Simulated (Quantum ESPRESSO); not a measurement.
# Ga6As (P6/mmm) in Quantum ESPRESSO: settings compared

Aim: see how the results for Ga6As move with the level of theory and the settings. Levels: PBEsol+D3(BJ), PBE+D3M. Tasks: real-space fields, band structure.

Program: Quantum ESPRESSO 7.5. These are calculated values, not measurements. Logs are shortened: lines on timing, memory, paths and dates and some standing lists are left out, and cuts for length are marked.

**1. Starting point**

Symmetry: P6/mmm, No. 191, hexagonal system. The conventional cell has a = 4.889 Å, b = 4.889 Å, c = 5.287 Å, α = 90.00°, β = 90.00°, γ = 120.00°. Ga (site symmetry m2m) is surrounded by 3 Ga at 1.63 Å. As (site symmetry 6/mmm) is surrounded by 12 Ga at 3.10 Å.

The cell was built by a generator and needn't be a form met in nature.

**2. Real-space fields, PBEsol+D3(BJ)**

Contents of pw.in:

```
&CONTROL
  calculation = 'scf'
  prefix = 'pwscf'
  outdir = './tmp'
  pseudo_dir = './pseudo'
  tprnfor = .true.
  tstress = .true.
  disk_io = 'low'
/
&SYSTEM
  ibrav = 0
  nat = 7
  ntyp = 2
  ecutwfc = 80
  nbnd = 60
  input_dft = 'pbesol'
  occupations = 'smearing'
  smearing = 'fd'
  degauss = 0.00734986
  vdw_corr = 'grimme-d3'
  dftd3_version = 4
/
&ELECTRONS
  conv_thr = 1.4d-09
  electron_maxstep = 120
  mixing_beta = 0.5
/
ATOMIC_SPECIES
Ga    69.7230 Ga.upf
As    74.9216 As.upf
CELL_PARAMETERS angstrom
   4.8887757000    0.0000000000    0.0000000000
  -2.4443878500    4.2338039500    0.0000000000
   0.0000000000    0.0000000000    5.2866125900
ATOMIC_POSITIONS crystal
Ga     0.3328968300    0.0000000000    0.5000000000
Ga     0.6671031700    0.0000000000    0.5000000000
Ga     0.0000000000    0.3328968300    0.5000000000
Ga     0.0000000000    0.6671031700    0.5000000000
Ga     0.6671031700    0.6671031700    0.5000000000
Ga     0.3328968300    0.3328968300    0.5000000000
As     0.0000000000    0.0000000000    0.0000000000
K_POINTS automatic
6 6 5 0 0 0
```

Contents of pp_density.in:

```
&INPUTPP
  prefix = 'pwscf'
  outdir = './tmp'
  filplot = 'density.dat'
  plot_num = 0
/
&PLOT
  nfile = 1
  filepp(1) = 'density.dat'
  iflag = 3
  output_format = 6
  fileout = 'density.cube'
/
```

Contents of pp_potential.in:

```
&INPUTPP
  prefix = 'pwscf'
  outdir = './tmp'
  filplot = 'potential.dat'
  plot_num = 11
/
&PLOT
  nfile = 1
  filepp(1) = 'potential.dat'
  iflag = 3
  output_format = 6
  fileout = 'potential.cube'
/
```

Contents of pp_elf.in:

```
&INPUTPP
  prefix = 'pwscf'
  outdir = './tmp'
  filplot = 'elf.dat'
  plot_num = 8
/
&PLOT
  nfile = 1
  filepp(1) = 'elf.dat'
  iflag = 3
  output_format = 6
  fileout = 'elf.cube'
/
```

Contents of pp_potential_ks.in:

```
&INPUTPP
  prefix = 'pwscf'
  outdir = './tmp'
  filplot = 'potential_ks.dat'
  plot_num = 1
/
&PLOT
  nfile = 1
  filepp(1) = 'potential_ks.dat'
  iflag = 3
  output_format = 6
  fileout = 'potential_ks.cube'
/
```

Potentials or basis: PseudoDojo 0.4.1 SR LDA standard.

The run is started by

```console
OMP_NUM_THREADS=1 pw.x -in pw.in > pw.out
OMP_NUM_THREADS=1 pp.x -in pp_density.in > pp_density.out
OMP_NUM_THREADS=1 pp.x -in pp_potential.in > pp_potential.out
OMP_NUM_THREADS=1 pp.x -in pp_elf.in > pp_elf.out
OMP_NUM_THREADS=1 pp.x -in pp_potential_ks.in > pp_potential_ks.out
```

pw.out:

```text
This program is part of the open-source Quantum ESPRESSO suite
     for quantum simulation of materials; please cite
         "P. Giannozzi et al., J. Phys.:Condens. Matter 21 395502 (2009);
         "P. Giannozzi et al., J. Phys.:Condens. Matter 29 465901 (2017);
         "P. Giannozzi et al., J. Chem. Phys. 152 154105 (2020);
     in publications or presentations arising from this work. More details at

     IMPORTANT: XC functional enforced from input :
     Exchange-correlation= PBESOL
                           (   1   4  10   8   0   0   0)
     Any further DFT definition will be discarded
     Please, verify this is what you really want

     Message from routine setup:
     using ibrav=0 with symmetry is DISCOURAGED, use correct ibrav instead

     G-vector sticks info
     --------------------
     sticks:   dense  smooth     PW     G-vecs:    dense   smooth      PW
     Sum        1891    1891    517                71475    71475   10627

     Using Slab Decomposition

     bravais-lattice index     =            0
     lattice parameter (alat)  =       9.2384  a.u.
     unit-cell volume          =     738.4225 (a.u.)^3
     number of atoms/cell      =            7
     number of atomic types    =            2
     number of electrons       =        93.00
     number of Kohn-Sham states=           60
     kinetic-energy cutoff     =      80.0000  Ry
     charge density cutoff     =     320.0000  Ry
     scf convergence threshold =      1.4E-09
     mixing beta               =       0.5000
     number of iterations used =            8  plain     mixing
     Exchange-correlation= PBESOL
                           (   1   4  10   8   0   0   0)

     celldm(1)=   9.238447  celldm(2)=   0.000000  celldm(3)=   0.000000
     celldm(4)=   0.000000  celldm(5)=   0.000000  celldm(6)=   0.000000

     crystal axes: (cart. coord. in units of alat)
               a(1) = (   1.000000   0.000000   0.000000 )
               a(2) = (  -0.500000   0.866025   0.000000 )
               a(3) = (   0.000000   0.000000   1.081378 )

     reciprocal axes: (cart. coord. in units 2 pi/alat)
               b(1) = (  1.000000  0.577350 -0.000000 )
               b(2) = (  0.000000  1.154701  0.000000 )
               b(3) = (  0.000000 -0.000000  0.924746 )

     PseudoPot. # 1 for Ga read from file:
     Ga.upf
     Pseudo is Norm-conserving + core correction, Zval = 13.0
     Generated using ONCVPSP code by D. R. Hamann
     Using radial grid of 1858 points,  6 beta functions with:
                l(1) =   0
                l(2) =   0
                l(3) =   1
                l(4) =   1
                l(5) =   2
                l(6) =   2

     PseudoPot. # 2 for As read from file:
     As.upf
     Pseudo is Norm-conserving + core correction, Zval = 15.0
     Generated using ONCVPSP code by D. R. Hamann
     Using radial grid of 1326 points,  6 beta functions with:
                l(1) =   0
                l(2) =   0
                l(3) =   1
                l(4) =   1
                l(5) =   2
                l(6) =   2

     atomic species   valence    mass     pseudopotential
     Ga               13.00    69.72300     Ga( 1.00)
     As               15.00    74.92160     As( 1.00)

     24 Sym. Ops., with inversion, found

   Cartesian axes

     site n.     atom                  positions (alat units)
         1        Ga     tau(   1) = (   0.3328968   0.0000000   0.5406888  )
         2        Ga     tau(   2) = (   0.6671032   0.0000000   0.5406888  )
         3        Ga     tau(   3) = (  -0.1664484   0.2882971   0.5406888  )
         4        Ga     tau(   4) = (  -0.3335516   0.5777283   0.5406888  )
         5        Ga     tau(   5) = (   0.3335516   0.5777283   0.5406888  )
         6        Ga     tau(   6) = (   0.1664484   0.2882971   0.5406888  )
         7        As     tau(   7) = (   0.0000000   0.0000000   0.0000000  )

     --------------------------------------------
     DFT-D3 Dispersion Correction (3-body terms):
     --------------------------------------------
       Reference C6 values for interpolation:

         atom   Coordination number   C6
         Ga         0.000           967.50
         Ga         0.960           843.30
         Ga         1.931           515.75
         Ga         2.923           344.63
         As         0.000           525.90
         As         0.989           508.38
         As         1.979           482.50
         As         2.971           448.57

       Values used:

         atom   Coordination number  R0_AB[au]  C6      C8
         Ga         8.846            3.740    344.63  38742.74
         Ga         8.846            3.740    344.63  38742.74
         Ga         8.846            3.740    344.63  38742.74
         Ga         8.846            3.740    344.63  38742.74
         Ga         8.846            3.740    344.63  38742.74
         Ga         8.846            3.740    344.63  38742.74
         As         5.030            3.461    448.57  34550.01

         Molecular C6 ( Ry / a.u.^6 ) =     17571.70

     number of k points=    21  Fermi-Dirac smearing, width (Ry)=  0.0073
                       cart. coord. in units 2pi/alat
        k(    1) = (   0.0000000   0.0000000   0.0000000), wk =   0.0111111
        k(    2) = (   0.0000000   0.0000000   0.1849493), wk =   0.0222222
        k(    3) = (   0.0000000   0.0000000   0.3698985), wk =   0.0222222
        k(    4) = (   0.0000000   0.1924501   0.0000000), wk =   0.0666667
        k(    5) = (   0.0000000   0.1924501   0.1849493), wk =   0.1333333
        k(    6) = (   0.0000000   0.1924501   0.3698985), wk =   0.1333333
[... 13 lines left out ...]
        k(   20) = (   0.3333333   0.5773503   0.1849493), wk =   0.0444444
        k(   21) = (   0.3333333   0.5773503   0.3698985), wk =   0.0444444

     Dense  grid:    71475 G-vectors     FFT dimensions: (  54,  54,  60)

     Initial potential from superposition of free atoms

     starting charge      92.9874, renormalised to      93.0000
     Starting wfcs are   63 randomized atomic wfcs

     Self-consistent Calculation

     iteration #  1     ecut=    80.00 Ry     beta= 0.50
     Davidson diagonalization with overlap
     ethr =  1.00E-02,  avg # of iterations =  8.4

     total energy              =   -1124.30921806 Ry
     estimated scf accuracy    <       1.18790694 Ry

     iteration #  2     ecut=    80.00 Ry     beta= 0.50
     Davidson diagonalization with overlap
     ethr =  1.28E-03,  avg # of iterations =  4.9
[... 64 lines left out ...]
     total energy              =   -1124.83459195 Ry
     estimated scf accuracy    <          1.4E-09 Ry

     iteration # 12     ecut=    80.00 Ry     beta= 0.50
     Davidson diagonalization with overlap
     ethr =  1.52E-12,  avg # of iterations =  2.0

     End of self-consistent calculation

          k = 0.0000 0.0000 0.0000 (  8975 PWs)   bands (ev):

   -22.8819 -22.8371 -22.8371 -22.7228 -22.7228  -9.8717  -9.8714  -8.0595
    -7.6877  -7.6877  -7.6668  -7.6668  -7.3296  -7.3196  -7.1762  -7.1762
    -6.6276  -6.6276  -6.2665  -6.2665  -5.5638  -5.5638  -5.5306  -5.5306
    -4.2595  -4.2595  -4.2481  -4.2481  -4.0000  -4.0000  -3.4946  -3.4447
    -3.4363  -2.6010  -2.5952  -1.6527   3.5542   6.3328   6.3328   6.4355
     6.6502   6.6502   6.7444   6.9019  13.5841  13.5841  14.1655  15.1275
    15.1275  15.8872  15.8872  16.8500  19.6105  20.6100  20.6100  21.1866
    21.1866  22.1823  22.4454  24.6018
[... 80 lines left out ...]
   -22.8818 -22.8371 -22.8371 -22.7228 -22.7228  -9.4671  -9.4251  -8.4342
    -8.3143  -8.0505  -7.8286  -7.6978  -7.4465  -7.2220  -7.1431  -7.1269
    -6.7867  -6.5403  -6.2667  -6.1927  -5.4086  -5.1045  -4.8691  -4.8596
    -4.5442  -4.3660  -4.2842  -4.1880  -3.9892  -3.8522  -3.5750  -3.5547
    -3.5505  -3.1755  -3.1408  -0.7271   1.8176   2.9029   4.4948   5.1391
     8.7033  10.2517  10.5108  11.1148  11.1946  12.5506  13.6935  14.4959
    15.8618  16.1694  16.2791  16.4695  19.1902  19.3153  20.9663  21.5556
    22.5196  23.4369  23.7408  24.1026

          k = 0.0000-0.5774 0.0000 (  8912 PWs)   bands (ev):

   -22.8818 -22.8371 -22.8371 -22.7228 -22.7228  -9.1831  -8.9211  -8.9098
    -8.7613  -8.0420  -8.0184  -7.5497  -7.5336  -7.1513  -7.0270  -6.9559
    -6.9554  -6.4437  -6.4198  -6.3924  -4.9327  -4.9090  -4.7371  -4.5645
    -4.5426  -4.4527  -4.4291  -4.4011  -3.7135  -3.7078  -3.7021  -3.6053
    -3.5194  -3.5171  -3.5022  -0.2019   0.3933   3.5205   4.8939   5.0800
     8.2031   9.8428  11.6458  12.3370  12.8855  13.0898  13.3980  13.7967
    13.8326  14.3193  14.3532  18.0537  19.1349  20.9327  21.6398  22.0250
    22.1731  23.5229  24.3566  24.4249

          k = 0.0000-0.5774 0.1849 (  8922 PWs)   bands (ev):

   -22.8818 -22.8371 -22.8371 -22.7228 -22.7228  -9.1830  -8.9211  -8.9098
    -8.7613  -8.0420  -8.0184  -7.5497  -7.5336  -7.1513  -7.0271  -6.9561
    -6.9555  -6.4444  -6.4198  -6.3925  -4.9326  -4.9088  -4.7374  -4.5662
    -4.5429  -4.4527  -4.4291  -4.4010  -3.7135  -3.7078  -3.7021  -3.6053
    -3.5187  -3.5170  -3.5019  -0.0887   0.4135   3.3775   4.6091   4.9326
     9.1801   9.2391  11.6832  12.4632  12.8643  12.9027  13.3970  13.9507
    14.0030  14.3590  14.9801  17.8500  19.1298  20.4218  21.5861  21.6550
    21.7150  23.3968  23.9933  24.6435

          k = 0.0000-0.5774 0.3699 (  8952 PWs)   bands (ev):

   -22.8818 -22.8371 -22.8371 -22.7228 -22.7228  -9.1830  -8.9210  -8.9098
    -8.7613  -8.0420  -8.0184  -7.5497  -7.5336  -7.1513  -7.0272  -6.9566
    -6.9557  -6.4455  -6.4199  -6.3927  -4.9325  -4.9084  -4.7378  -4.5689
    -4.5434  -4.4527  -4.4291  -4.4009  -3.7135  -3.7078  -3.7021  -3.6053
    -3.5175  -3.5169  -3.5015   0.1309   0.4468   2.9800   4.2531   4.9982
     8.6508  10.8099  11.0006  12.8671  12.9311  13.1606  13.2493  13.8678
    14.2321  14.5954  15.9336  16.2260  20.1650  21.0044  21.0541  21.7019
    21.7049  21.8054  22.4664  23.6448

          k = 0.1667 0.2887 0.0000 (  8933 PWs)   bands (ev):
[... 89 lines left out ...]
   -22.8818 -22.8371 -22.8371 -22.7228 -22.7228  -8.8735  -8.8514  -8.8514
    -8.5525  -8.5216  -8.5216  -7.3411  -7.3411  -7.3217  -6.9508  -6.9264
    -6.9264  -6.4855  -6.4855  -6.4813  -4.6644  -4.6425  -4.6425  -4.5944
    -4.5748  -4.5748  -4.2154  -4.2154  -4.1786  -3.6998  -3.6998  -3.6857
    -3.5827  -3.5827  -3.5655   0.6574   1.1196   1.1196   3.0811   9.2833
     9.2833   9.7575   9.8351   9.8351  11.6258  14.2739  14.6069  14.6069
    15.3509  15.3509  15.4318  18.4302  18.4302  19.2115  20.9300  20.9300
    22.0019  22.8911  22.8912  23.6325

     the Fermi energy is    13.6400 ev

!    total energy              =   -1124.83459195 Ry
     estimated scf accuracy    <          2.2E-11 Ry
     smearing contrib. (-TS)   =      -0.00889891 Ry
     internal energy E=F+TS    =   -1124.82569304 Ry

     The total energy is F=E-TS. E is the sum of the following terms:
     one-electron contribution =    -878.69681464 Ry
     hartree contribution      =     523.33519681 Ry
     xc contribution           =    -299.08237378 Ry
     ewald contribution        =    -470.20033110 Ry
     DFT-D3 Dispersion         =      -0.18137032 Ry

     convergence has been achieved in  12 iterations

     Forces acting on atoms (cartesian axes, Ry/au):

     atom    1 type  1   force =     0.02370992   -0.00000000    0.00000000
     atom    2 type  1   force =    -0.02370992    0.00000000    0.00000000
     atom    3 type  1   force =    -0.01185496    0.02053339    0.00000000
     atom    4 type  1   force =     0.01185496   -0.02053339    0.00000000
     atom    5 type  1   force =    -0.01185496   -0.02053339   -0.00000000
     atom    6 type  1   force =     0.01185496    0.02053339   -0.00000000
     atom    7 type  2   force =     0.00000000    0.00000000    0.00000000

     Total force =     0.058077     Total SCF correction =     0.000042

     Computing stress (Cartesian axis) and pressure

          total   stress  (Ry/bohr**3)                   (kbar)     P=     2306.08
   0.02381755  -0.00000000   0.00000000         3503.68       -0.00        0.00
   0.00000000   0.02381755   0.00000000            0.00     3503.68        0.00
   0.00000000   0.00000000  -0.00060591            0.00        0.00      -89.13

=------------------------------------------------------------------------------=
   JOB DONE.
=------------------------------------------------------------------------------=
```

It took 2.5 min on 1 thread of AMD EPYC 7R13 (Zen 3), shared host; peak memory 0.3 GiB.

Results:

- Free energy: -15304.1543 eV
- Pressure: 230.6 GPa
- Largest force: 0.610 eV/Å
- Band gap on the k mesh: none (metal or under the smearing width)

Forces on the atoms (eV/Å):
```
Ga   0.610  0.000  0.000
Ga  -0.610  0.000  0.000
Ga  -0.305  0.528  0.000
Ga   0.305 -0.528  0.000
Ga  -0.305 -0.528  0.000
Ga   0.305  0.528  0.000
As   0.000  0.000  0.000
```

Levels at points of the mesh, in eV from the Fermi level:
```tsv
k point	band 43	band 44	band 45	band 46	band 47	band 48	band 49	band 50	band 51	band 52
(0.00, 0.00, 0.00)	-6.90	-6.74	-0.06	-0.06	0.53	1.49	1.49	2.25	2.25	3.21
(0.00, -0.50, 0.00)	-1.99	-1.30	-0.75	-0.55	-0.24	0.16	0.19	0.68	0.71	4.41
```

Caveat: the potentials were made for another functional, which shifts forces and pressure; the pressure on the cell as given is tens of GPa; pairwise dispersion overbinds metals, which lowers pressure and volume.

(Continued in part 2 of 2.)
